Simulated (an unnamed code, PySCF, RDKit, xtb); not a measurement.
# C2H3Ca: a search for the lowest isomer, part 2 of 2

Only the formula C2H3Ca is given (odd number of electrons). Aim: find the structure of lowest free energy at 298.15 K, then its properties.

xtb, the unnamed code and PySCF; isolated molecules.

## Step 12: Density, orbitals and dipole (PBE0/def2-TZVPD)

File input.yaml:

```yaml
basis:
  gaussian:
    orbitals: def2-TZVPD
crystal:
  periodic: [false, false, false]
  atoms:
    - {symbol: C, position_ang: [0.452583, -0.564971, -0.452439]}
    - {symbol: C, position_ang: [-0.854490, -0.288082, -0.603383]}
    - {symbol: Ca, position_ang: [0.274486, -0.649910, 1.830872]}
    - {symbol: H, position_ang: [-1.401731, -0.125506, -1.545238]}
    - {symbol: H, position_ang: [1.031241, -0.634339, -1.384706]}
    - {symbol: H, position_ang: [-1.548510, -0.191742, 0.270145]}
magnetization:
  spin_polarized: true
  initial_magnetization: 1
hamiltonian:
  xc: {name: PBE0}
output: {forces: true, orbitals: {seedname: orbitals}}
```

Started as:

```sh
$ dft run input.yaml --threads 1 --pin off --max-ram 2610MiB --events-out events.jsonl --progress --plain --runs-dir runs
```

The program printed (excerpt; [...] marks lines left out):

```text
Warning: RAYON_NUM_THREADS=1 ignored (pool sized by the plan → 1); use --threads N
Functional definition: PBE0
  name "PBE0"
[...]
900 factors; their error is unknown
[...]
mean field -20552.31422087 eV, -755.2836167580 hartree, gradient 1.8e-5 eV, S^2 0.750484; 0 other end points of the search recorded, 0 dependent functions left out
[...]
reference -20552.31425705 eV, -755.2836180875 hartree; 18, 17 occupied and 119, 120 virtual orbitals, 900 factors
Total energy: -20552.31425705 eV, -755.2836180875 hartree
Atom 0 at     0.452583    -0.564971    -0.452439 Å, force    -0.222920     0.060520    -0.267391 eV/Å
Atom 1 at    -0.854490    -0.288082    -0.603383 Å, force     0.088970    -0.018161    -0.006757 eV/Å
Atom 2 at     0.274486    -0.649910     1.830872 Å, force    -0.023480     0.005983    -0.021189 eV/Å
Atom 3 at    -1.401731    -0.125506    -1.545238 Å, force     0.170253    -0.048793     0.263732 eV/Å
Atom 4 at     1.031241    -0.634339    -1.384706 Å, force    -0.179994     0.024840     0.222962 eV/Å
Atom 5 at    -1.548510    -0.191742     0.270145 Å, force     0.167171    -0.024389    -0.191356 eV/Å
Dipole moment:    -0.020025    -0.007936     0.226089 e Å
```

It took 19 s on 1 thread of Intel Xeon at 2.50GHz (Skylake/Cascade Lake), shared host.

## Step 13: Frequencies after a tight-binding relaxation (GFN2-xTB)

File start.xyz:

```xyz
6
c218
C      0.452583    -0.564971    -0.452439
C     -0.854490    -0.288082    -0.603383
Ca     0.274486    -0.649910     1.830872
H     -1.401731    -0.125506    -1.545238
H      1.031241    -0.634339    -1.384706
H     -1.548510    -0.191742     0.270145
```

Started as:

```sh
$ xtb start.xyz --gfn 2 --ohess tight --uhf 1
```

The program printed (excerpt; [...] marks lines left out):

```text
* xtb version 6.7.1
[...]
          :  # basis functions                  21          :
[...]
          :  # electrons                        13          :
[...]
          :  Hamiltonian                  GFN2-xTB          :
[...]
          :  net charge                          0          :
          :  unpaired electrons                  1          :
[...]
   *** convergence criteria satisfied after 25 iterations ***
[...]
   *** GEOMETRY OPTIMIZATION CONVERGED AFTER 8 ITERATIONS ***
[...]
   *** convergence criteria satisfied after 3 iterations ***
[...]
         ::                     SUMMARY                     ::
         :::::::::::::::::::::::::::::::::::::::::::::::::::::
         :: total energy              -6.146574888416 Eh    ::
         :: gradient norm              0.000142957392 Eh/a0 ::
         :: HOMO-LUMO gap              2.395661241802 eV    ::
         ::.................................................::
         :: SCC energy                -6.246068060237 Eh    ::
         :: -> isotropic ES            0.023993703881 Eh    ::
         :: -> anisotropic ES          0.003855848879 Eh    ::
         :: -> anisotropic XC          0.006020958179 Eh    ::
         :: -> dispersion             -0.002917033805 Eh    ::
         :: repulsion energy           0.099493171821 Eh    ::
         :: add. restraining           0.000000000000 Eh    ::
         :: total charge               0.000000000000 e     ::
         :::::::::::::::::::::::::::::::::::::::::::::::::::::
[...]
         7        1.0000           -0.2357337              -6.4146 (HOMO)
         8                         -0.1476948              -4.0190 (LUMO)
[...]
     #   Z          covCN         q      C6AA      α(0)
     1   6 C        2.668    -0.244    34.573     9.621
     2   6 C        3.261    -0.084    28.814     8.671
     3  20 Ca       1.235     0.375   499.083    79.252
     4   1 H        0.924    -0.023     3.489     2.921
     5   1 H        0.923    -0.008     3.195     2.796
     6   1 H        0.959    -0.017     3.357     2.864
[...]
          | TOTAL ENERGY               -6.146574888416 Eh   |
          | TOTAL ENTHALPY             -6.104100819856 Eh   |
          | TOTAL FREE ENERGY          -6.136795458010 Eh   |
          | GRADIENT NORM               0.000142953584 Eh/α |
[...]
```

## Step 14: Electronic excitations (TD-PBE0/def2-SVPD)

File geometry.xyz:

```xyz
6

C      0.452583    -0.564971    -0.452439
C     -0.854490    -0.288082    -0.603383
Ca     0.274486    -0.649910     1.830872
H     -1.401731    -0.125506    -1.545238
H      1.031241    -0.634339    -1.384706
H     -1.548510    -0.191742     0.270145
```

File input.py:

```python
from pyscf import gto, dft, tdscf

mol = gto.M(
    atom='geometry.xyz',
    verbose=3,
    basis='def2-svpd',
    max_memory=1860,
    charge=0,
    spin=1,
)

mf = dft.UKS(mol, xc='pbe0')
mf = mf.density_fit(auxbasis='def2-universal-jkfit')
mf.max_cycle = 100
mf.grids.level = 2
mf.kernel()
if not mf.converged:
    mf = mf.newton().run(mf.mo_coeff, mf.mo_occ)

energy = mf.e_tot
print('E(%s) = %.9f' % ('PBE0', energy))

td = mf.TDA()
td.nstates = 5
td.kernel()
td.analyze()
roots = td.e * 27.211386
osc = td.oscillator_strength()
print('state   eV      nm      f')
for i, (w, f) in enumerate(zip(roots, osc), 1):
    print('%3d %9.4f %8.1f %9.5f' % (i, w, 1239.842 / w, f))
```

Started as:

```sh
$ OMP_NUM_THREADS=1 python input.py
```

The program printed:

```text
WARN: HOMO -0.133547916338597 >= LUMO -0.133547916338597

converged SCF energy = -755.11828490646  <S^2> = 0.75046536  2S+1 = 2.0004653
E(PBE0) = -755.118284906
Excitation energies (eV)
[1.78923239 1.81592717 1.94410528 2.03240989 2.15027514]

** Excitation energies and oscillator strengths **
state   eV      nm      f
  1    1.7892    692.9   0.19015
  2    1.8159    682.8   0.17621
  3    1.9441    637.7   0.03300
  4    2.0324    610.0   0.09051
  5    2.1503    576.6   0.03688
```

The roots found:

```tsv
excited state	energy (eV)	strength
1	1.789	0.1902
2	1.816	0.1762
3	1.944	0.0330
4	2.032	0.0905
5	2.150	0.0369
```

## Step 15: The cation at the same geometry (PBE0/def2-TZVPD)

File input.yaml:

```yaml
crystal:
  periodic: [false, false, false]
  atoms:
    - symbol: C
      position_ang: [0.452583, -0.564971, -0.452439]
    - symbol: C
      position_ang: [-0.854490, -0.288082, -0.603383]
    - symbol: Ca
      position_ang: [0.274486, -0.649910, 1.830872]
    - symbol: H
      position_ang: [-1.401731, -0.125506, -1.545238]
    - symbol: H
      position_ang: [1.031241, -0.634339, -1.384706]
    - symbol: H
      position_ang: [-1.548510, -0.191742, 0.270145]
basis:
  gaussian: {orbitals: def2-TZVPD}
total_charge: 1
hamiltonian: {xc: {name: PBE0}}
```

Started as:

```sh
$ dft run input.yaml --threads 1 --pin off --max-ram 2610MiB --events-out events.jsonl --progress --plain --runs-dir runs
```

The program printed:

```text
Warning: RAYON_NUM_THREADS=1 ignored (pool sized by the plan → 1); use --threads N
[... 2 set-up lines as earlier in the session ...]
  parameter a = 0.25
  parameter kappa = 0.804
  parameter beta = 0.06672455060314922
  exchange = (1 - a)*pbe_x(kappa = kappa, mu = beta*pi^2/3) + a*exact_x
  correlation = pbe_c(beta = beta)
900 factors; their error is unknown
mean field evaluation 1: about -20528.9587 eV, gradient 8.2e1 eV
mean field evaluation 2: about -20359.8050 eV, gradient 2.0e2 eV
mean field evaluation 4: about -20546.6591 eV, gradient 8.4e0 eV
mean field evaluation 8: about -20546.8205 eV, gradient 7.0e-2 eV
mean field evaluation 16: about -20546.8569 eV, gradient 2.9e-5 eV
mean field -20546.85690382 eV, -755.0830640556 hartree, gradient 2.9e-5 eV, S^2 0.000000; 0 other end points of the search recorded, 0 dependent functions left out
reference -20546.85693967 eV, -755.0830653731 hartree; 17, 17 occupied and 120, 120 virtual orbitals, 900 factors
Total energy: -20546.85693967 eV, -755.0830653731 hartree
```

Run time: 5.1 s. Hardware: 1 thread of Intel Xeon at 2.50GHz (Skylake/Cascade Lake), shared host.

Difference from the parent: 5.46 eV. Only this spin of the product was run; a higher spin can lie lower.

## Step 16: The anion at the same geometry (PBE0/def2-TZVPD)

File input.yaml:

```yaml
crystal:
  periodic: [false, false, false]
  atoms:
    - {symbol: C, position_ang: [0.452583, -0.564971, -0.452439]}
    - {symbol: C, position_ang: [-0.854490, -0.288082, -0.603383]}
    - {symbol: Ca, position_ang: [0.274486, -0.649910, 1.830872]}
    - {symbol: H, position_ang: [-1.401731, -0.125506, -1.545238]}
    - {symbol: H, position_ang: [1.031241, -0.634339, -1.384706]}
    - {symbol: H, position_ang: [-1.548510, -0.191742, 0.270145]}
basis:
  gaussian:
    orbitals: def2-TZVPD
hamiltonian:
  xc: {name: PBE0}
total_charge: -1
scf:
  lower_state_search: "off"
```

Started as:

```sh
$ dft run input.yaml --threads 1 --pin off --max-ram 2610MiB --events-out events.jsonl --progress --plain --runs-dir runs
```

The program printed (excerpt; [...] marks lines left out):

```text
Warning: RAYON_NUM_THREADS=1 ignored (pool sized by the plan → 1); use --threads N
[... 2 set-up lines as earlier in the session ...]
[...]
900 factors; their error is unknown
[...]
mean field -20552.96768125 eV, -755.3076309841 hartree, gradient 3.7e-6 eV, S^2 0.000000; 0 other end points of the search recorded, 0 dependent functions left out
reference -20552.96771220 eV, -755.3076321217 hartree; 18, 18 occupied and 119, 119 virtual orbitals, 900 factors
Total energy: -20552.96771220 eV, -755.3076321217 hartree
Checks for a lower state left out: stability, starts, cluster_reference, orbital_swaps, neighbouring_geometries, increment
```

It took 4.2 s on 1 thread of Intel Xeon at 2.50GHz (Skylake/Cascade Lake), shared host.

Parent less the species with the added electron: 0.65 eV.

## Step 17: The quartet at the same geometry (PBE0/def2-TZVPD)

Edit input.yaml of step 16 so:

```diff
@@ -12,6 +12,6 @@
     orbitals: def2-TZVPD
+magnetization:
+  spin_polarized: true
+  initial_magnetization: 3
 hamiltonian:
   xc: {name: PBE0}
-total_charge: -1
-scf:
-  lower_state_search: "off"
```

Started as:

```sh
$ dft run input.yaml --threads 1 --pin off --max-ram 2610MiB --events-out events.jsonl --progress --plain --runs-dir runs
```

The program printed (excerpt; [...] marks lines left out):

```text
Warning: RAYON_NUM_THREADS=1 ignored (pool sized by the plan → 1); use --threads N
[... 7 set-up lines as earlier in the session ...]
900 factors; their error is unknown
mean field evaluation 1: about -20538.3095 eV, gradient 4.2e1 eV
mean field evaluation 2: about -20487.2039 eV, gradient 9.0e1 eV
mean field evaluation 4: about -20548.3818 eV, gradient 6.8e0 eV
mean field evaluation 8: about -20548.6778 eV, gradient 1.4e-1 eV
mean field evaluation 16: about -20548.7177 eV, gradient 2.8e-3 eV
mean field evaluation 32: about -20548.1789 eV, gradient 5.0e0 eV
mean field -20548.71774337 eV, -755.1514486478 hartree, gradient 1.6e-5 eV, S^2 3.755113; 8 other end points of the search recorded, 0 dependent functions left out
reference -20548.71778077 eV, -755.1514500222 hartree; 19, 16 occupied and 118, 121 virtual orbitals, 900 factors
Total energy: -20548.71778077 eV, -755.1514500222 hartree
```

It took 28 s on 1 thread of Intel Xeon at 2.50GHz (Skylake/Cascade Lake), shared host.

It lies 3.60 eV above the doublet.

## Step 18: Stability of the SCF solution (PBE0/def2-SVP)

File run.py:

```python
from pyscf import gto, dft

mol = gto.M(
    atom=[
    ('C', (0.452583, -0.564971, -0.452439)),
    ('C', (-0.854490, -0.288082, -0.603383)),
    ('Ca', (0.274486, -0.649910, 1.830872)),
    ('H', (-1.401731, -0.125506, -1.545238)),
    ('H', (1.031241, -0.634339, -1.384706)),
    ('H', (-1.548510, -0.191742, 0.270145)),
],
    spin=1,
    basis='def2-svp',
    verbose=3,
    max_memory=1860,
)

calc0 = dft.UKS(mol, xc='pbe0')
calc0 = calc0.density_fit(auxbasis='def2-universal-jkfit')
calc0.max_cycle = 100
calc0.grids.level = 3
calc0.kernel()
if not calc0.converged:
    calc0 = calc0.newton().run(calc0.mo_coeff, calc0.mo_occ)

etot = calc0.e_tot
print('Final energy', etot)
mo_i, mo_e, stable_i, stable_e = calc0.stability(internal=True, external=True, return_status=True)
print('stable: internal', stable_i, 'external', stable_e)
```

Started as:

```sh
$ OMP_NUM_THREADS=1 python run.py
```

The program printed:

```text
WARN: HOMO -0.133581717642924 >= LUMO -0.133581717642924

converged SCF energy = -755.112028733992  <S^2> = 0.75050052  2S+1 = 2.0005005
Final energy -755.112028733992
<class 'pyscf.df.df_jk.DFUKS'> wavefunction is stable in the internal stability analysis
<class 'pyscf.df.df_jk.DFUKS'> wavefunction is stable in the real -> complex stability analysis
<class 'pyscf.df.df_jk.DFUKS'> wavefunction has an UHF/UKS -> GHF/GKS instability
stable: internal True external False
```

The stability test raises a flag; for an open shell a flag towards a general spinor solution can be the free rotation of the spin.

## Step 19: Outcome

This closing draws on all 2 parts.

| quantity | value |
| --- | --- |
| lowest structure found | [H]1[CH][CH][Ca]1 ‡, doublet, Cs |
| next finalist | C=[C][CaH], doublet, 29.2 kcal/mol higher in G |
| share at equilibrium, among the finalists | 100.0 % |
| funnel | 17 starts, 7 minima at GFN2-xTB, 5 screening runs, 3 relaxed, 3 ranked |
| harmonic wavenumbers, lowest and highest (PBE0-D3(BJ)/def2-SVP) | 204 and 3154 cm⁻¹ |
| rotational constants, same geometry | 1.143, 0.1658, 0.1448 cm⁻¹ |
| dipole moment (PBE0/def2-TZVPD) | 1.09 D |
| HOMO energy (highest over α and β) (PBE0/def2-TZVPD) | -3.95 eV |
| LUMO energy (lowest over α and β) (PBE0/def2-TZVPD) | -1.79 eV |
| lowest excitation (TD-PBE0/def2-SVPD) | 1.79 eV (f = 0.190) |
| vertical ionisation energy (to the singlet cation) | 5.46 eV |
| vertical electron affinity | 0.65 eV |
| vertical quartet less doublet | +3.60 eV |

What this shows: Among the finalists first place is clear (29.2 kcal/mol); structures outside the list aren't covered. PBE0-D3(BJ)/def2-SVP, HF/def2-TZVP and MP2/def2-TZVP already put its bonding pattern lowest among the structures in one piece. The stability test raises a flag; for an open shell a flag towards a general spinor solution can be the free rotation of the spin. Lowest found is not proven lowest: the search is finite, and each finalist counts with one conformer. Patterns outside the rules of the enumeration were met only by chance.

‡ marks the bonded skeleton alone, with all bonds drawn single: no Lewis structure was assigned that passes a check against the bond lengths.
